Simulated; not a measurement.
**A workflow on LiH (SMILES [LiH])**

We compute a series of 113 runs (MP2/def2-TZVP, B3LYP/cc-pVTZ, UB3LYP/cc-pVTZ, CAM-B3LYP/cc-pVTZ, UCAM-B3LYP/cc-pVTZ, MP2/cc-pV(D+d)Z, UHF/cc-pV(D+d)Z, UMP2/cc-pV(D+d)Z, and more) of HLi and its partners. 

Program for the calculation: unnamed code.

**1. Starting point**

LiH has 2 atoms, charge 0, and is taken as a singlet. As SMILES, `[LiH]`. Geometry: the measured bond length. The run starts from this shape.

Bond lengths: Li1–H2 1.596 Å.

**2. A geometry optimisation at MP2/def2-TZVP (density fitting with def2-universal-jkfit, cc-pVDZ-rifit for correlation) (run 1)**

Contents of job.yaml:

```yaml
basis:
  gaussian:
    orbitals: def2-TZVP
    fitting:
      mean_field: def2-universal-jkfit
      correlation: cc-pVDZ-rifit.json
crystal:
  periodic: [false, false, false]
  atoms:
    - symbol: Li
      position_ang: [0.000000, 0.000000, 0.000000]
    - symbol: H
      position_ang: [0.000000, 0.000000, 1.595700]
correlation:
  method: mp2
relax:
  f_tol: 0.002
```

Run with:

```sh
$ dft run job.yaml --threads 1 --pin off --max-ram 3480MiB --events-out events.jsonl --progress --plain --runs-dir runs
```

The log of the run, cut to the lines that bear on the results:

```text
Warning: RAYON_NUM_THREADS=1 ignored (pool sized by the plan → 1); use --threads N
[...]
Functional definition: HF
  name "HF"
[...]
69 factors; integrals over basis functions are off by at most 2.9e0 eV
70 factors; integrals over basis functions are off by at most 2.3e0 eV
[...]
mean field -217.28794816 eV, -7.9851848117 hartree, gradient 1.5e-6 eV, S^2 0.000000; 0 other end points of the search recorded, 0 dependent functions left out
reference -217.28794816 eV, -7.9851848117 hartree; 2, 2 occupied and 18, 18 virtual orbitals, 70 factors
second order -1.39748758 eV of doubles, -0.00000000 eV of singles
[...]
69 factors; integrals over basis functions are off by at most 2.9e0 eV
70 factors; integrals over basis functions are off by at most 2.3e0 eV
[...]
mean field -217.28744984 eV, -7.9851664989 hartree, gradient 4.7e-7 eV, S^2 0.000000; 1 other end points of the search recorded, 0 dependent functions left out
reference -217.28744984 eV, -7.9851664989 hartree; 2, 2 occupied and 18, 18 virtual orbitals, 70 factors
second order -1.39813396 eV of doubles, -0.00000000 eV of singles
[...]
Total energy: -218.68558381 eV, -8.0365469744 hartree
Atom 0 at    -0.000000    -0.000000     0.003221 Å, force    -0.000000     0.000000     0.001220 eV/Å
Atom 1 at     0.000000     0.000000     1.592479 Å, force     0.000000    -0.000000    -0.001220 eV/Å
Dipole moment:    -0.000000     0.000000    -1.224669 e Å
Checks for a lower state left out: cluster_reference
```

It took 2.3 s on 1 thread of Intel Xeon Platinum 8488C (Sapphire Rapids), shared host.

After the run. Bond lengths: Li1–H2 1.589 Å.

**3. The harmonic vibrations at MP2/def2-TZVP (density fitting with def2-universal-jkfit, cc-pVDZ-rifit for correlation) (run 2)**

Contents of in.yaml:

```yaml
crystal:
  periodic: [false, false, false]
  atoms:
    - {symbol: Li, position_ang: [-0.000000, -0.000000, 0.003221]}
    - {symbol: H, position_ang: [0.000000, 0.000000, 1.592479]}
basis:
  gaussian:
    orbitals: def2-TZVP
    fitting: {mean_field: def2-universal-jkfit, correlation: cc-pVDZ-rifit.json}
correlation: {method: mp2}
phonons: {}
```

Run with:

```sh
$ dft run in.yaml --threads 1 --pin off --max-ram 3480MiB --events-out events.jsonl --progress --plain --runs-dir runs
```

The log of the run, cut to the lines that bear on the results:

```text
Warning: RAYON_NUM_THREADS=1 ignored (pool sized by the plan → 1); use --threads N
[... 2 set-up lines as earlier in the session ...]
[...]
69 factors; integrals over basis functions are off by at most 2.9e0 eV
70 factors; integrals over basis functions are off by at most 2.3e0 eV
[...]
mean field -217.28744982 eV, -7.9851664980 hartree, gradient 1.5e-6 eV, S^2 0.000000; 0 other end points of the search recorded, 0 dependent functions left out
[...]
second order -1.39838752 eV of doubles, -0.00000000 eV of singles
[...]
Total energy: -218.68558381 eV, -8.0365469746 hartree
Atom 0 at     0.000000     0.000000     0.003221 Å, force    -0.000000     0.000000     0.001218 eV/Å
Atom 1 at     0.000000     0.000000     1.592479 Å, force     0.000000    -0.000000    -0.001218 eV/Å
Dipole moment:     0.000000    -0.000000    -1.224669 e Å
Vibrations: 1450.45 cm⁻¹, zero-point energy 0.089916 eV
Checks for a lower state left out: cluster_reference
```

Wall time 0.46 s (1 thread of Intel Xeon Platinum 8488C (Sapphire Rapids), shared host).

Runs 3 to 86 aren't shown in full; the table further down has their settings and results.

**4. The H atom: the energy at UHF/pc-2 (run 87)**

Contents of input.yaml:

```yaml
crystal:
  periodic: [false, false, false]
  atoms:
    - symbol: H
      position_ang: [0.000000, 0.000000, 0.000000]
basis:
  gaussian:
    orbitals: pc-2.json
magnetization:
  spin_polarized: true
  initial_magnetization: 1
hamiltonian:
  xc: hf
```

The basis set pc-2 is read from a file made from the Basis Set Exchange's data (not shown).

Run the same way, it converges to -0.49988 Eh (log not shown).

Runs 88 to 112 aren't shown in full; the table further down has their settings and results.

**5. The triplet: a single-point energy at RPA@PBE/cc-pVTZ (run 113)**

Contents of in.yaml:

```yaml
basis:
  gaussian: {orbitals: cc-pVTZ}
crystal:
  periodic: [false, false, false]
  atoms:
    - symbol: Li
      position_ang: [0.000000, 0.000000, 0.000000]
    - symbol: H
      position_ang: [0.000000, 0.000000, 1.595700]
magnetization: {spin_polarized: true, initial_magnetization: 2}
hamiltonian: {xc: pbe}
correlation: {method: rpa, electrons: all}
```

Run with:

```sh
$ dft run in.yaml --threads 1 --pin off --max-ram 3480MiB --events-out events.jsonl --progress --plain --runs-dir runs
```

The log of the run, cut to the lines that bear on the results:

```text
Warning: RAYON_NUM_THREADS=1 ignored (pool sized by the plan → 1); use --threads N
Functional definition: PBE
  name "PBE"
[...]
235 factors; integrals over basis functions are off by at most 1.7e-3 eV
[...]
mean field -215.84007373 eV, -7.9319764078 hartree, gradient 3.9e-6 eV, S^2 2.000005; 8 other end points of the search recorded, 0 dependent functions left out
reference -214.98248228 eV, -7.9004605034 hartree; 3, 1 occupied and 41, 43 virtual orbitals, 235 factors
Total energy: -216.85916357 eV, -7.9694272687 hartree
```

It took 1.8 s on 1 thread of Intel Xeon Platinum 8488C (Sapphire Rapids), shared host.

[end of part 1 of 3]
